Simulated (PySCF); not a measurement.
**doublet H2Se−: levels of theory compared**

We compute a comparison of 4 runs (UHF/STO-3G, UHF/3-21G, UB3LYP/6-31G*, USCS-MP2/def2-TZVPPD) of doublet H2Se−. The job is set up through a Python script.

Program for the calculation: PySCF 2.14.0.

1 further run of the same task is left out (set aside as unsound or not needed).

### 1 Starting point

H2Se−: 3 atoms, total charge -1, spin state doublet. SMILES of the parent species: `[SeH2]`. Geometry: a GFN2-xTB relaxation, a rough one for these elements and not checked as a minimum. That shape belongs to the parent species and isn't relaxed for this state.

Bond lengths: Se1–H2 1.438 Å, Se1–H3 1.438 Å. Angles: H2–Se1–H3 91.2°.

### 2 The energy at UHF/STO-3G (run 1)

File run.py:

```python
from pyscf import gto, scf

mol = gto.M(
    atom='Se 0.549910 -0.269430 0.274820; H 0.044450 1.070610 0.141020; H -0.594360 -0.801190 -0.415830',
    max_memory=1860,
    charge=-1,
    spin=1,
    verbose=4,
    basis='sto-3g',
)

mf = scf.UHF(mol)
mf.conv_tol = 1e-10
mf.kernel()
if not mf.converged:
    mf = mf.newton().run(mf.mo_coeff, mf.mo_occ)

etot = mf.e_tot
print('Final energy', etot)
```

On the command line:

```sh
$ OMP_NUM_THREADS=1 python run.py
```

Standard output:

```text
PySCF version 2.14.0

[... 71 lines left out ...]
converged SCF energy = -2374.31434151075  <S^2> = 0.7713693  2S+1 = 2.0212563
Final energy -2374.3143415107497
```

Run time: 0.52 s. Hardware: 1 thread of Arm Neoverse V2, shared host; peak memory 0.099 GiB.

### 3 A single-point energy at UHF/3-21G (run 2)

File calc.py:

```python
from pyscf import gto

system = gto.M(
    atom='''
Se     0.549910    -0.269430     0.274820
H      0.044450     1.070610     0.141020
H     -0.594360    -0.801190    -0.415830
''',
    spin=1,
    charge=-1,
    verbose=3,
    basis='3-21g',
    max_memory=1860,
)

mf = system.UHF()
mf.conv_tol = 1e-10
mf.kernel()
if not mf.converged:
    mf = mf.newton().run(mf.mo_coeff, mf.mo_occ)

e_final = mf.e_tot
print('E(%s) = %.9f' % ('HF', e_final))
```

On the command line:

```sh
$ OMP_NUM_THREADS=1 python calc.py
```

Standard output:

```text
converged SCF energy = -2389.46433829045  <S^2> = 0.76201174  2S+1 = 2.0119759
E(HF) = -2389.464338290
```

Wall time 0.62 s (1 thread of Arm Neoverse V2, shared host); peak memory 0.12 GiB.

Run 3 isn't shown in full; the table further down has it.

### 4 The energy at USCS-MP2/def2-TZVPPD (run 4)

File input.xyz:

```xyz
3

Se     0.549910    -0.269430     0.274820
H      0.044450     1.070610     0.141020
H     -0.594360    -0.801190    -0.415830
```

File calc.py:

```python
from pyscf import gto, scf, mp

molecule = gto.M(
    atom='input.xyz',
    spin=1,
    max_memory=1860,
    basis='def2-tzvppd',
    charge=-1,
    verbose=4,
)

mf = scf.UHF(molecule)
mf.conv_tol = 1e-10
mf.kernel()
if not mf.converged:
    mf = mf.newton().run(mf.mo_coeff, mf.mo_occ)

pt = mp.MP2(mf, frozen=9).run()
etot = mf.e_tot + 1.2 * pt.e_corr_os + pt.e_corr_ss / 3
print('Final energy', etot)
```

On the command line:

```sh
$ OMP_NUM_THREADS=1 python calc.py
```

Standard output:

```text
PySCF version 2.14.0

[... 103 lines left out ...]
converged SCF energy = -2400.94430466137  <S^2> = 0.75156332  2S+1 = 2.0015627
[... 1 line left out ...]
******** <class 'pyscf.mp.ump2.UMP2'> ********
nocc = (np.int64(10), np.int64(9)), nmo = (82, 82)
frozen orbitals 9
E(UMP2) = -2401.24485480073  E_corr = -0.300550139358544
E(SCS-UMP2) = -2401.2307873946  E_corr = -0.286482733223711
E_corr(same-spin) = -0.0855893469306245
E_corr(oppo-spin) = -0.214960792427919
Final energy -2401.230787394595
```

It took 3.3 s on 1 thread of Arm Neoverse V2, shared host; peak memory 0.21 GiB.

### 5 Overview of the runs

| run | level | integration grid | frozen core orbitals | energy (Eh) | HOMO energy (eV) | LUMO energy (eV) | ⟨S²⟩ | wall time |
| --- | --- | --- | --- | --- | --- | --- | --- | --- |
| 1 | UHF/STO-3G | – | – | -2374.314342 | 10.12 | 22.05 | 0.771 | 0.52 s |
| 2 | UHF/3-21G | – | – | -2389.464338 | 3.67 | 12.00 | 0.762 | 0.62 s |
| 3 | UB3LYP/6-31G* (spherical functions) | 5 | – | -2402.379414 | 5.31 | 7.69 | 0.752 | 4.2 s |
| 4 | USCS-MP2/def2-TZVPPD | – | 9 | -2401.230787 | 1.54 | 4.64 | 0.752 | 3.3 s |

### 6 Summary of results

| quantity | value |
| --- | --- |
| run 4: total energy | -2401.23079 Eh |
| run 4: HOMO energy (Hartree–Fock orbitals) (highest over α and β) | 1.54 eV |
| run 4: LUMO energy (Hartree–Fock orbitals) (lowest over α and β) | 4.64 eV |
| run 4: correlation energy (9 core orbitals frozen) | -286.5 mEh |
| run 4: ⟨S²⟩ of the reference determinant | 0.752 |

What this shows: In runs 1, 2, 3, 4 the HOMO lies above zero, so the outermost electron may be held by the basis alone. In run 1 the basis is minimal, so the values are rough. All runs together took 8.7 s, the longest 4.2 s.
